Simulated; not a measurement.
# Cs3S: which structure is lowest, part 3 of 3

Aim: relax 2 candidate structures of Cs3S by the same steps and rank them by energy.

DFT PBE, scalar-relativistic, plane waves, PAW.

### Step 10. Full relaxation (candidate B)

Input file input.yaml:

```yaml
crystal:
  lattice:
    - [5.358384084, 0.0, 0.0]
    - [0.0, 5.358384084, 0.0]
    - [0.0, 0.0, 5.358384084]
  atoms:
    - { symbol: Cs, position: [0.0, 0.5, 0.5] }
    - { symbol: Cs, position: [0.5, 0.0, 0.5] }
    - { symbol: Cs, position: [0.5, 0.5, 0.0] }
    - { symbol: S, position: [0.0, 0.0, 0.0] }
basis:
  ecutwfc: 420
kpoints:
  mp_grid: { grid: [10, 10, 10] }
hamiltonian:
  xc: pbe
scf:
  occupations: { method: gaussian, width: 0.1 }
output:
  forces: true
  stress: true
  eigenvalues: true
relax:
  adjacent_minimum: "off"
  f_tol: 0.01
  max_steps: 80
  cell: { stress_tol: 0.05 }
```

The run is started by

```console
> dft run input.yaml --threads 1 --pin off --max-ram 2560MiB --backend cpu --events-out ev --progress --plain --runs-dir out
```

The program printed:

```text
Warning: RAYON_NUM_THREADS=1 ignored (pool sized by the plan → 1); use --threads N
Engine: dft, aarch64-unknown-linux-gnu
Pseudopotentials: kind: paw
Pseudopotential: Cs, paw, valence charge 9, recommended cutoff 420 eV (normal), Cs.paw
Pseudopotential: S, paw, valence charge 6, recommended cutoff 420 eV (normal), S.paw
Functional definition: PBE
  parameter kappa = 0.804
  parameter beta = 0.06672455060314922
  exchange = pbe_x(kappa = kappa, mu = beta*pi^2/3)
  correlation = pbe_c(beta = beta)
Crystal: 4 atoms, lattice volume = 153.851 Å³
Basis set: ecut = 420 eV, 2969 PW (Γ), exchange–correlation on 72×72×72 points (8 copies of the dense FFT grid, shifted against one another)
Bands: 21, of which v1, the nominal top of the filled ones, is band 17 counted from 1 (16 counted from 0)
Symmetry: 48 space group operations
Space group: Pm-3m (ITA 221), of the structure as read, at distance tolerance 5.4e-5 Å
k-points: 56 of 1000
Non-local potential: Cs, projectors of the file, l = 0: 3, l = 1: 2, l = 2: 2, l = 3: 2
Non-local potential: S, projectors of the file, l = 0: 2, l = 1: 2, l = 2: 2
PAW form: soft (Blöchl's): semilocal exchange-correlation on the pseudo side does not see the compensation charge
PAW one-centre angular grid: Cs, 194 points (default); XC on 64 Gauss nodes
PAW one-centre angular grid: S, 110 points (default); XC on 64 Gauss nodes
Initial density: superposition of atomic densities (neutral atoms: chi_scale 0, normalization atom), corrected by the library's trained network
Initial wavefunctions: pseudopotential atomic-orbital guess
Functional: x = pbe(κ = 0.804, μ = 0.2195149727645171), c = pbe(β = 0.06672455060314922)
SCF iter   1: F=—  HF=-17916.048962 eV  |F-HF|=—  |Δ(HF+E_count)|=         —  Δρ=2.44e-3  dr2=3.08e-2  ethr=1.77e-3  ⟨swp⟩=10.1  Hψ=15355  notcnv=0
automatic band count: the SCF goes on with 25 bands, as 21 were too few: the levels above may hold too much charge
preconditioner: auto → Kerker (q_TF=auto, 2.111 Å⁻¹)  [metal: Δε(μ)=0.017 eV  Ē_g=10.958 eV  σ=0.100 eV  W_gap=0.10  n_scr=26 (ndim 8)  ℏωp=15.6 eV  f_vac=0.000  D(μ)=1.69/eV (n_scr^D=6)]
SCF iter   2: F=—  HF=-17916.044465 eV  |F-HF|=—  |Δ(HF+E_count)|=   4.50e-3  Δρ=1.46e-3  dr2=1.32e-2  ethr=9.33e-5  ⟨swp⟩=1.1  Hψ=1883  notcnv=0
SCF iter   3: F=—  HF=-17916.041187 eV  |F-HF|=—  |Δ(HF+E_count)|=   3.28e-3  Δρ=4.73e-4  dr2=1.63e-3  ethr=3.99e-5  ⟨swp⟩=2.5  Hψ=2199  notcnv=0
SCF iter   4: F=—  HF=-17916.040785 eV  |F-HF|=—  |Δ(HF+E_count)|=   4.02e-4  Δρ=1.93e-4  dr2=1.53e-4  ethr=4.95e-6  ⟨swp⟩=2.4  Hψ=1801  notcnv=0
SCF iter   5: F=—  HF=-17916.040768 eV  |F-HF|=—  |Δ(HF+E_count)|=   1.75e-5  Δρ=6.20e-5  dr2=8.29e-6  ethr=4.65e-7  ⟨swp⟩=2.3  Hψ=2141  notcnv=0
SCF iter   6: F=—  HF=-17916.040839 eV  |F-HF|=—  |Δ(HF+E_count)|=   7.15e-5  Δρ=1.26e-5  dr2=3.71e-7  ethr=2.51e-8  ⟨swp⟩=2.0  Hψ=2161  notcnv=0
SCF iter   7: F=-17916.040840 eV  HF=-17916.040840 eV  |F-HF|=6.43e-8  |Δ(HF+E_count)|=   7.56e-7  Δρ=4.37e-6  dr2=6.05e-8  ethr=3.03e-10  ⟨swp⟩=10.3  Hψ=7263  notcnv=0
SCF 1 converged in 7 iterations: F = -17916.040840 eV  dr2 = 6.05e-8
relax step   1: F+E_penalty+E_count = -17916.04084019 eV  Δ(F+E_penalty+E_count) = +0.000e0 eV  max|allowed force component| = 4.569e-29 eV/Å  Δτ_max = 0.0000 Å  P = +2.255 GPa  Ω = 153.851 Å³  (7 SCF iters, dr2 threshold 1.00e-7 eV, accepted)
Crystal: 4 atoms, lattice volume = 164.070 Å³
Basis set: ecut = 420 eV, 3191 PW (Γ), exchange–correlation on 72×72×72 points (8 copies of the dense FFT grid, shifted against one another)
Bands: 25, of which v1, the nominal top of the filled ones, is band 17 counted from 1 (16 counted from 0)
Initial density: handed on by an earlier stage of this run
Initial wavefunctions: those handed on with the density
iter 1 solved again at ethr=2.96e-5 eV; its pass at ethr=3.10e-3 eV (dr2=9.75e-3 eV) is discarded
SCF iter   1: F=—  HF=-17916.154246 eV  |F-HF|=—  |Δ(HF+E_count)|=         —  Δρ=1.40e-3  dr2=1.01e-2  ethr=2.96e-5  ⟨swp⟩=2.0  Hψ=8386  notcnv=0
preconditioner: auto → Kerker (q_TF=auto, 2.088 Å⁻¹)  [metal: Δε(μ)=0.042 eV  Ē_g=10.848 eV  σ=0.100 eV  W_gap=0.23  n_scr=26 (ndim 8)  ℏωp=15.1 eV  f_vac=0.000  D(μ)=1.16/eV (n_scr^D=0)]
SCF iter   2: F=—  HF=-17916.152571 eV  |F-HF|=—  |Δ(HF+E_count)|=   1.67e-3  Δρ=8.09e-4  dr2=4.23e-3  ethr=2.96e-5  ⟨swp⟩=1.3  Hψ=1425  notcnv=0
SCF iter   3: F=—  HF=-17916.151279 eV  |F-HF|=—  |Δ(HF+E_count)|=   1.29e-3  Δρ=3.11e-4  dr2=8.92e-4  ethr=1.28e-5  ⟨swp⟩=2.0  Hψ=1712  notcnv=0
SCF iter   4: F=—  HF=-17916.150981 eV  |F-HF|=—  |Δ(HF+E_count)|=   2.98e-4  Δρ=1.41e-4  dr2=9.02e-5  ethr=2.70e-6  ⟨swp⟩=2.9  Hψ=2229  notcnv=0
SCF iter   5: F=—  HF=-17916.150940 eV  |F-HF|=—  |Δ(HF+E_count)|=   4.13e-5  Δρ=3.81e-5  dr2=4.14e-6  ethr=2.73e-7  ⟨swp⟩=2.0  Hψ=2125  notcnv=0
SCF iter   6: F=-17916.150943 eV  HF=-17916.150943 eV  |F-HF|=3.17e-7  |Δ(HF+E_count)|=   3.24e-6  Δρ=1.03e-5  dr2=3.07e-7  ethr=1.21e-9  ⟨swp⟩=4.8  Hψ=7055  notcnv=0
SCF 2 converged in 6 iterations: F = -17916.150943 eV  dr2 = 3.07e-7
relax step   2: F+E_penalty+E_count = -17916.15094316 eV  Δ(F+E_penalty+E_count) = -1.101e-1 eV  max|allowed force component| = 2.860e-30 eV/Å  Δτ_max = 0.0000 Å  P = +1.254 GPa  Ω = 164.070 Å³  energy of the carried Pulay correction = -4.895e-5 eV  (6 SCF iters, dr2 threshold 4.00e-7 eV, accepted)
Crystal: 4 atoms, lattice volume = 178.943 Å³
Basis set: ecut = 420 eV, 3431 PW (Γ), exchange–correlation on 72×72×72 points (8 copies of the dense FFT grid, shifted against one another)
iter 1 solved again at ethr=7.78e-5 eV; its pass at ethr=3.10e-3 eV (dr2=2.57e-2 eV) is discarded
SCF iter   1: F=—  HF=-17916.225959 eV  |F-HF|=—  |Δ(HF+E_count)|=         —  Δρ=2.07e-3  dr2=2.64e-2  ethr=7.78e-5  ⟨swp⟩=1.9  Hψ=8813  notcnv=0
preconditioner: auto → Kerker (q_TF=auto, 2.058 Å⁻¹)  [metal: Δε(μ)=0.084 eV  Ē_g=10.732 eV  σ=0.100 eV  W_gap=0.39  n_scr=26 (ndim 8)  ℏωp=14.4 eV  f_vac=0.000  D(μ)=1.16/eV (n_scr^D=0)]
SCF iter   2: F=—  HF=-17916.221795 eV  |F-HF|=—  |Δ(HF+E_count)|=   4.16e-3  Δρ=1.15e-3  dr2=1.07e-2  ethr=7.78e-5  ⟨swp⟩=1.6  Hψ=1468  notcnv=0
SCF iter   3: F=—  HF=-17916.218842 eV  |F-HF|=—  |Δ(HF+E_count)|=   2.95e-3  Δρ=5.05e-4  dr2=2.75e-3  ethr=3.24e-5  ⟨swp⟩=1.5  Hψ=1427  notcnv=0
SCF iter   4: F=—  HF=-17916.217943 eV  |F-HF|=—  |Δ(HF+E_count)|=   8.99e-4  Δρ=2.18e-4  dr2=2.10e-4  ethr=8.33e-6  ⟨swp⟩=2.3  Hψ=2177  notcnv=0
SCF iter   5: F=—  HF=-17916.217858 eV  |F-HF|=—  |Δ(HF+E_count)|=   8.51e-5  Δρ=5.82e-5  dr2=1.10e-5  ethr=6.36e-7  ⟨swp⟩=2.1  Hψ=2388  notcnv=0
SCF iter   6: F=—  HF=-17916.217867 eV  |F-HF|=—  |Δ(HF+E_count)|=   9.43e-6  Δρ=1.73e-5  dr2=1.04e-6  ethr=3.32e-8  ⟨swp⟩=2.6  Hψ=2235  notcnv=0
SCF iter   7: F=-17916.217868 eV  HF=-17916.217868 eV  |F-HF|=1.22e-7  |Δ(HF+E_count)|=   1.12e-6  Δρ=4.29e-6  dr2=5.52e-8  ethr=1.21e-9  ⟨swp⟩=7.4  Hψ=6716  notcnv=0
SCF 3 converged in 7 iterations: F = -17916.217868 eV  dr2 = 5.52e-8
relax step   3: F+E_penalty+E_count = -17916.21786836 eV  Δ(F+E_penalty+E_count) = -6.693e-2 eV  max|allowed force component| = 1.630e-29 eV/Å  Δτ_max = 0.0000 Å  P = +0.262 GPa  Ω = 178.943 Å³  energy of the carried Pulay correction = -1.148e-4 eV  (7 SCF iters, dr2 threshold 4.00e-7 eV, accepted)
Crystal: 4 atoms, lattice volume = 183.333 Å³
Basis set: ecut = 420 eV, 3695 PW (Γ), exchange–correlation on 72×72×72 points (8 copies of the dense FFT grid, shifted against one another)
iter 1 solved again at ethr=6.82e-6 eV; its pass at ethr=3.10e-3 eV (dr2=2.25e-3 eV) is discarded
SCF iter   1: F=—  HF=-17916.222668 eV  |F-HF|=—  |Δ(HF+E_count)|=         —  Δρ=5.96e-4  dr2=2.28e-3  ethr=6.82e-6  ⟨swp⟩=2.0  Hψ=8027  notcnv=0
preconditioner: auto → Kerker (q_TF=auto, 2.050 Å⁻¹)  [metal: Δε(μ)=0.098 eV  Ē_g=10.661 eV  σ=0.100 eV  W_gap=0.43  n_scr=26 (ndim 8)  ℏωp=14.3 eV  f_vac=0.000  D(μ)=1.13/eV (n_scr^D=0)]
SCF iter   2: F=—  HF=-17916.222321 eV  |F-HF|=—  |Δ(HF+E_count)|=   3.47e-4  Δρ=3.22e-4  dr2=8.89e-4  ethr=6.82e-6  ⟨swp⟩=1.9  Hψ=1488  notcnv=0
SCF iter   3: F=—  HF=-17916.222093 eV  |F-HF|=—  |Δ(HF+E_count)|=   2.28e-4  Δρ=1.50e-4  dr2=2.51e-4  ethr=2.69e-6  ⟨swp⟩=1.1  Hψ=1407  notcnv=0
SCF iter   4: F=—  HF=-17916.222012 eV  |F-HF|=—  |Δ(HF+E_count)|=   8.11e-5  Δρ=6.25e-5  dr2=1.70e-5  ethr=7.61e-7  ⟨swp⟩=2.6  Hψ=2193  notcnv=0
SCF iter   5: F=—  HF=-17916.221949 eV  |F-HF|=—  |Δ(HF+E_count)|=   6.33e-5  Δρ=1.67e-5  dr2=1.01e-6  ethr=5.14e-8  ⟨swp⟩=2.0  Hψ=2158  notcnv=0
SCF iter   6: F=-17916.221950 eV  HF=-17916.221950 eV  |F-HF|=8.03e-8  |Δ(HF+E_count)|=   8.50e-7  Δρ=5.09e-6  dr2=9.40e-8  ethr=5.20e-10  ⟨swp⟩=6.6  Hψ=6456  notcnv=0
SCF 4 converged in 6 iterations: F = -17916.221950 eV  dr2 = 9.40e-8
relax step   4: F+E_penalty+E_count = -17916.22194980 eV  Δ(F+E_penalty+E_count) = -4.081e-3 eV  max|allowed force component| = 6.787e-30 eV/Å  Δτ_max = 0.0000 Å  P = +0.041 GPa  Ω = 183.333 Å³  energy of the carried Pulay correction = -1.332e-4 eV  (6 SCF iters, dr2 threshold 1.72e-7 eV, accepted)
Basis set: ecut = 420 eV, 3695 PW (Γ), exchange–correlation on 80×80×80 points (8 copies of the dense FFT grid, shifted against one another)
Initial wavefunctions: pseudopotential atomic-orbital guess (no wavefunctions were taken with the density)
iter 1 solved again at ethr=2.47e-6 eV; its pass at ethr=3.10e-3 eV (dr2=8.16e-4 eV) is discarded
SCF iter   1: F=—  HF=-17916.222310 eV  |F-HF|=—  |Δ(HF+E_count)|=         —  Δρ=3.61e-5  dr2=2.96e-7  ethr=2.47e-6  ⟨swp⟩=2.7  Hψ=11020  notcnv=0
eigensolver tolerance schedule: the retry pair's looser diagonalisation over-reported the residual by 2753.63 of it (diagonalisation noise at an unbounded share of the residual, at the tolerance the schedule requests for it); recorded, not acted on — ethr = c·dr2/N_el stays at c = 1.0e-1
preconditioner: auto → Kerker (q_TF=auto, 2.050 Å⁻¹)  [metal: Δε(μ)=0.096 eV  Ē_g=10.648 eV  σ=0.100 eV  W_gap=0.43  n_scr=26 (ndim 8)  ℏωp=14.3 eV  f_vac=0.000  D(μ)=1.12/eV (n_scr^D=0)]
SCF iter   2: F=—  HF=-17916.222463 eV  |F-HF|=—  |Δ(HF+E_count)|=   1.53e-4  Δρ=1.98e-5  dr2=1.24e-7  ethr=8.98e-10  ⟨swp⟩=3.2  Hψ=2889  notcnv=0
SCF iter   3: F=—  HF=-17916.222464 eV  |F-HF|=—  |Δ(HF+E_count)|=   1.49e-6  Δρ=2.09e-6  dr2=1.29e-8  ethr=3.75e-10  ⟨swp⟩=2.0  Hψ=2158  notcnv=0
SCF iter   4: F=—  HF=-17916.222464 eV  |F-HF|=—  |Δ(HF+E_count)|=   4.54e-9  Δρ=1.15e-6  dr2=3.79e-9  ethr=3.92e-11  ⟨swp⟩=2.0  Hψ=1568  notcnv=0
SCF iter   5: F=—  HF=-17916.222464 eV  |F-HF|=—  |Δ(HF+E_count)|=   6.94e-9  Δρ=3.38e-7  dr2=3.49e-10  ethr=1.15e-11  ⟨swp⟩=2.0  Hψ=2144  notcnv=0
SCF iter   6: F=—  HF=-17916.222464 eV  |F-HF|=—  |Δ(HF+E_count)|=  4.26e-10  Δρ=1.41e-7  dr2=4.91e-11  ethr=1.06e-12  ⟨swp⟩=2.0  Hψ=2120  notcnv=0
SCF iter   7: F=-17916.222464 eV  HF=-17916.222464 eV  |F-HF|=7.28e-12  |Δ(HF+E_count)|=  1.82e-11  Δρ=2.26e-8  dr2=1.90e-12  ethr=1.00e-12  ⟨swp⟩=5.5  Hψ=5467  notcnv=0
SCF 5 converged in 7 iterations: F = -17916.222464 eV  dr2 = 1.90e-12
relax step   5: F+E_penalty+E_count = -17916.22246416 eV  Δ(F+E_penalty+E_count) = -5.144e-4 eV  max|allowed force component| = 3.681e-30 eV/Å  Δτ_max = 0.0000 Å  P = +0.050 GPa  Ω = 183.333 Å³  stress off target by 4.96e-2 GPa  SCF on the basis re-selected at this cell (its energy is not comparable with the rows above)  (7 SCF iters)
basis re-selected at this cell: Δ(F+E_penalty+E_count) = -5.144e-4 eV, ΔP = +0.008 GPa vs the last step (what re-selecting the basis moved, of the pressure what is left beyond the Pulay correction that the steps carried, after the strain that the cell walked since its last selection, with what the two solves' SCF thresholds leave and, on support functions, any second-order correction that the steps lacked; it is no measure of the basis error at this ecutwfc). The dense FFT grid was sized anew with the basis: this SCF ran on 40×40×40 points, the steps before it on 36×36×36, so part of this shift can come from that change (see relax.cell in the input reference). This SCF's stress stands 4.96e-2 GPa from its target on what of the cell is left free (relax.cell.stress_tol is 5.00e-2 GPa) and its largest allowed force component is 3.68e-30 eV/Å (relax.f_tol is 1.00e-2 eV/Å): within both
SCF converged after 7 iterations
Free energy (F): -17916.222464 eV
Harris-Foulkes:  -17916.222464 eV  (|F-HF|=7.28e-12)
Internal energy: -17916.216840 eV  (E = F + TS)
E sigma→0 (E₀):  -17916.219652 eV
Entropy (-TS):   -0.005624 eV (-1.406 meV/atom)
Fermi energy:    6.805203 eV
--- Per-component energies (eV) ---
  E_band       = -153.745178
  E_kinetic    = 533.088065
  E_local      = -821.009410  (includes V_loc(G=0)·N_el)
  E_nonlocal   = 118.959761
  E_hartree    = 274.901441
  E_xc         = -620.461568
  E_vxc        = -467.451674  (∫ρ·V_xc dr)
  E_paw        = -15800.420073  (= ΣΔE_a)
  E_vpaw       = -67.134790  (= ΣTr[D̂ρ^β])
  E_aug_tail   = -0.000003  (compensation charges beyond the density's cutoff)
  E_ewald      = -1601.275053
  E_smearing   = -0.005624  (= −TS)
  E_closure    = 0.000000  (closes the sum)
  Σ components = -17916.222464   (vs F -17916.222464, Δ=0.00e0)
--- Forces (eV/Å), atoms counted from 1 ---
  atom   1  Cs     0.00000000     0.00000000     0.00000000
  atom   2  Cs     0.00000000     0.00000000     0.00000000
  atom   3  Cs     0.00000000     0.00000000     0.00000000
  atom   4  S     -0.00000000     0.00000000    -0.00000000
  max |Σ_I F_I| component: 6.31e-30 eV/Å
--- Stress (GPa, compression-positive) ---
        0.049569      -0.000000      -0.000000
        0.000000       0.049569      -0.000000
       -0.000000      -0.000000       0.049569
  P = ⅓ Tr σ = 0.0496 GPa (0.496 kbar)
--- Band table (eV; the first three rows and the last of 56) ---
  k-point 0: bands = ["-17.3832", "-17.1126", "-17.1126", "-4.9389", "-4.7076", "-4.7076", "-4.7076", "-3.8945", "-3.8945", "-3.8945", "-3.5252", "-3.5252", "-3.5252", "4.6945", "4.6945", "4.6945", "5.2638", "6.9565", "7.2871", "7.2871", "7.5374", "7.5374", "7.5374", "10.8628", "10.8628"]
  k-point 1: bands = ["-17.3775", "-17.1186", "-17.1125", "-4.9723", "-4.6925", "-4.6925", "-4.6549", "-3.9018", "-3.9018", "-3.8993", "-3.5545", "-3.5381", "-3.5381", "4.5894", "4.6708", "4.6708", "5.3711", "7.0871", "7.3755", "7.3853", "7.5662", "7.6379", "7.6379", "10.7047", "10.9177"]
  k-point 2: bands = ["-17.3610", "-17.1358", "-17.1122", "-5.0283", "-4.6495", "-4.6495", "-4.5428", "-3.9258", "-3.9258", "-3.9120", "-3.6365", "-3.5705", "-3.5705", "4.3723", "4.6123", "4.6123", "5.6464", "7.3894", "7.6312", "7.6482", "7.6832", "7.9259", "7.9259", "10.3497", "11.0586"]
  k-point 55: bands = ["-17.2006", "-17.2006", "-17.2006", "-5.1985", "-4.9276", "-4.5888", "-4.5888", "-4.5888", "-3.5800", "-3.5800", "-3.4935", "-3.4935", "-3.4935", "4.6107", "4.6107", "4.6107", "7.0456", "7.0456", "7.0456", "7.9582", "9.5940", "9.5940", "9.5940", "9.8601", "10.3402"]
--- Relaxed structure (4 steps of the walk, 4 accepted, 1 SCFs on fresh bases) ---
  F+E_penalty+E_count = -17916.22246416 eV   max|allowed force component| = 3.681e-30 eV/Å   (the final SCF, on the basis selected at the relaxed cell)
  cell:  # Å, volume = 183.3328 Å³
    - [5.680850876409159, -1.5246945393065616e-33, 1.4123486258839729e-33]
    - [-1.6530898689323772e-33, 5.680850876409159, 0.0]
    - [1.4123486258839729e-33, 0.0, 5.680850876409159]
  atoms:
    - { symbol: Cs, position: [-5.091834985654639e-34, 0.5, 0.5] }
    - { symbol: Cs, position: [0.5, 1.842046185987483e-34, 0.5] }
    - { symbol: Cs, position: [0.5, 0.5, 2.0966379352608135e-35] }
    - { symbol: S, position: [1.3777906431830621e-34, -4.3430357230558617e-35, 2.995197050423182e-36] }
```

Wall time 71 s (1 thread of Arm Neoverse V2, shared host); peak memory 0.52 GiB.

The steps of the relaxation:

| step | E - E(step 1) (eV/cell) | largest force component (eV/Å) | pressure (GPa) | volume (Å³) |
| --- | --- | --- | --- | --- |
| 1 | 0.0000 | 0.0000 | 2.25 | 153.85 |
| 2 | -0.1101 | 0.0000 | 1.25 | 164.07 |
| 3 | -0.1770 | 0.0000 | 0.26 | 178.94 |
| 4 | -0.1811 | 0.0000 | 0.04 | 183.33 |
| 5 | -0.1816 | 0.0000 | 0.05 | 183.33 |

Step 1 is the start. Step 5 repeats the geometry before it on a plane-wave basis chosen anew for that cell, so its energy need not be comparable with the rows above.

|  | before | after | change |
| --- | --- | --- | --- |
| a (Å) | 5.358 | 5.681 | +6.0 % |
| b (Å) | 5.358 | 5.681 | +6.0 % |
| c (Å) | 5.358 | 5.681 | +6.0 % |
| volume (Å³/atom) | 38.46 | 45.83 | +19.2 % |
| shortest distance (Å) | 3.789 | 4.017 | +6.0 % |
| space group (0.01 Å) | Pm-3m | Pm-3m | same |

Forces and stress were held to the start's 48 operations: a distortion of lower symmetry was not tested.

### Step 11. Relaxing again on a mesh for the new cell (candidate B)

input.yaml: that of step 10 with these lines changed.

```diff
@@ -2,5 +2,5 @@
   lattice:
-    - [5.358384084, 0.0, 0.0]
-    - [0.0, 5.358384084, 0.0]
-    - [0.0, 0.0, 5.358384084]
+    - [5.6808508764, 0.0, 0.0]
+    - [0.0, 5.6808508764, 0.0]
+    - [0.0, 0.0, 5.6808508764]
   atoms:
@@ -13,3 +13,3 @@
 kpoints:
-  mp_grid: { grid: [10, 10, 10] }
+  mp_grid: { grid: [8, 8, 8] }
 hamiltonian:
```

The run is started by

```console
> dft run input.yaml --threads 1 --pin off --max-ram 2560MiB --backend cpu --events-out ev --progress --plain --runs-dir out
```

The program printed (excerpt; [...] marks lines left out):

```text
Warning: RAYON_NUM_THREADS=1 ignored (pool sized by the plan → 1); use --threads N
[...]
[... 4 set-up lines as earlier in the session ...]
[...]
Crystal: 4 atoms, lattice volume = 183.333 Å³
[...]
  cell:  # Å, volume = 183.6575 Å³
    - [5.684202809004184, -8.150094165701192e-36, -1.6049416203226965e-35]
    - [-8.150094165701192e-36, 5.684202809004184, 0.0]
    - [1.6049416203226965e-35, 0.0, 5.684202809004184]
  atoms:
    - { symbol: Cs, position: [7.932018946090678e-39, 0.5, 0.5] }
    - { symbol: Cs, position: [0.5, -2.345118644931172e-38, 0.5] }
    - { symbol: Cs, position: [0.5, 0.5, -1.1035852446734937e-38] }
    - { symbol: S, position: [4.655750250966307e-38, -5.655874378951662e-38, 1.103585244673495e-38] }
```

Run time: 28 s. Hardware: 1 thread of Arm Neoverse V2, shared host; peak memory 0.45 GiB.

Step by step:

```csv
step,energy from step 1 (eV/cell),largest force component (eV/Å),pressure (GPa),volume (Å³)
1,0.0000,0.0000,0.06,183.33
2,-0.0001,0.0000,0.04,183.66
3,-0.0001,0.0000,0.04,183.66
```

Step 1 is the start. Step 3 repeats the geometry before it on a plane-wave basis chosen anew for that cell, so its energy need not be comparable with the rows above.

|  | before | after | change |
| --- | --- | --- | --- |
| a (Å) | 5.681 | 5.684 | +0.1 % |
| b (Å) | 5.681 | 5.684 | +0.1 % |
| c (Å) | 5.681 | 5.684 | +0.1 % |
| volume (Å³/atom) | 45.83 | 45.91 | +0.2 % |
| shortest distance (Å) | 4.017 | 4.019 | +0.1 % |
| space group (0.01 Å) | Pm-3m | Pm-3m | same |

The run keeps the 48 symmetry operations of the start, so it could not have lowered the symmetry.

### Step 12. Variant: ecutwfc 500 eV

Input file input.yaml:

```yaml
crystal:
  lattice:
    - [5.684202809, 0.0, 0.0]
    - [0.0, 5.684202809, 0.0]
    - [0.0, 0.0, 5.684202809]
  atoms:
    - { symbol: Cs, position: [0.0, 0.5, 0.5] }
    - { symbol: Cs, position: [0.5, 0.0, 0.5] }
    - { symbol: Cs, position: [0.5, 0.5, 0.0] }
    - { symbol: S, position: [0.0, 0.0, 0.0] }
basis:
  ecutwfc: "500 eV"
kpoints:
  mp_grid: { grid: [8, 8, 8] }
hamiltonian:
  xc: pbe
scf:
  occupations: { method: gaussian, width: 0.1 }
output:
  forces: true
  eigenvalues: true
  stress: true
```

The run is started by

```console
> dft run input.yaml --threads 1 --pin off --max-ram 2560MiB --backend cpu --events-out ev --progress --plain --runs-dir out
```

The program printed (excerpt; [...] marks lines left out):

```text
Warning: RAYON_NUM_THREADS=1 ignored (pool sized by the plan → 1); use --threads N
[...]
[... 4 set-up lines as earlier in the session ...]
[...]
Crystal: 4 atoms, lattice volume = 183.658 Å³
[...]
--- Stress (GPa, compression-positive) ---
        0.042516      -0.000000       0.000000
        0.000000       0.042516       0.000000
        0.000000       0.000000       0.042516
  P = ⅓ Tr σ = 0.0425 GPa (0.425 kbar)
--- Band table (eV; the first three rows and the last of 35) ---
  k-point 0: bands = ["-17.3978", "-17.1289", "-17.1289", "-4.9508", "-4.7204", "-4.7204", "-4.7204", "-3.9107", "-3.9107", "-3.9107", "-3.5429", "-3.5429", "-3.5429", "4.6818", "4.6818", "4.6818", "5.2485", "6.9403", "7.2738", "7.2738", "7.5245"]
[...]
```

Run time: 10 s. Hardware: 1 thread of Arm Neoverse V2, shared host; peak memory 0.48 GiB.

```
    run     ending  energy change  pressure (GPa)  gap (eV)  force (eV/Å)  cycles  time
step 11  converged              0             0.0      0.00          0.00       -  28 s
variant  converged  -0.1 meV/atom             0.0      0.00          0.00       7  10 s
```

Changing the cutoff hardly moves the energy: -0.1 meV/atom.

### Step 13. Ranking

What follows sums up all 3 parts.

Formation energies count from the elements, computed with the same settings in runs not shown here.

```
candidate                                 start  space group at the end  atoms  volume (Å³/atom)  energy above the lowest (meV/atom)  gap on the mesh (eV)  formation energy (eV/atom)
        B    Cu3Au (L1_2) type (Pm-3m, No. 221)                   Pm-3m      4             45.91                                 0.0                  0.00                      -0.466
        A  TiAl3 (D0_22) type (I4/mmm, No. 139)                  I4/mmm      4             45.21                                74.3                  0.00                      -0.392
```

In words: B (Pm-3m) is lowest, 74 meV/atom under A. The ranking holds among these candidates alone. With -0.47 eV/atom the lowest lies under the elements, which doesn't yet make it stable against other compounds of them. The final runs have no spin polarisation, so no magnetic state was tried and one may lie lower.
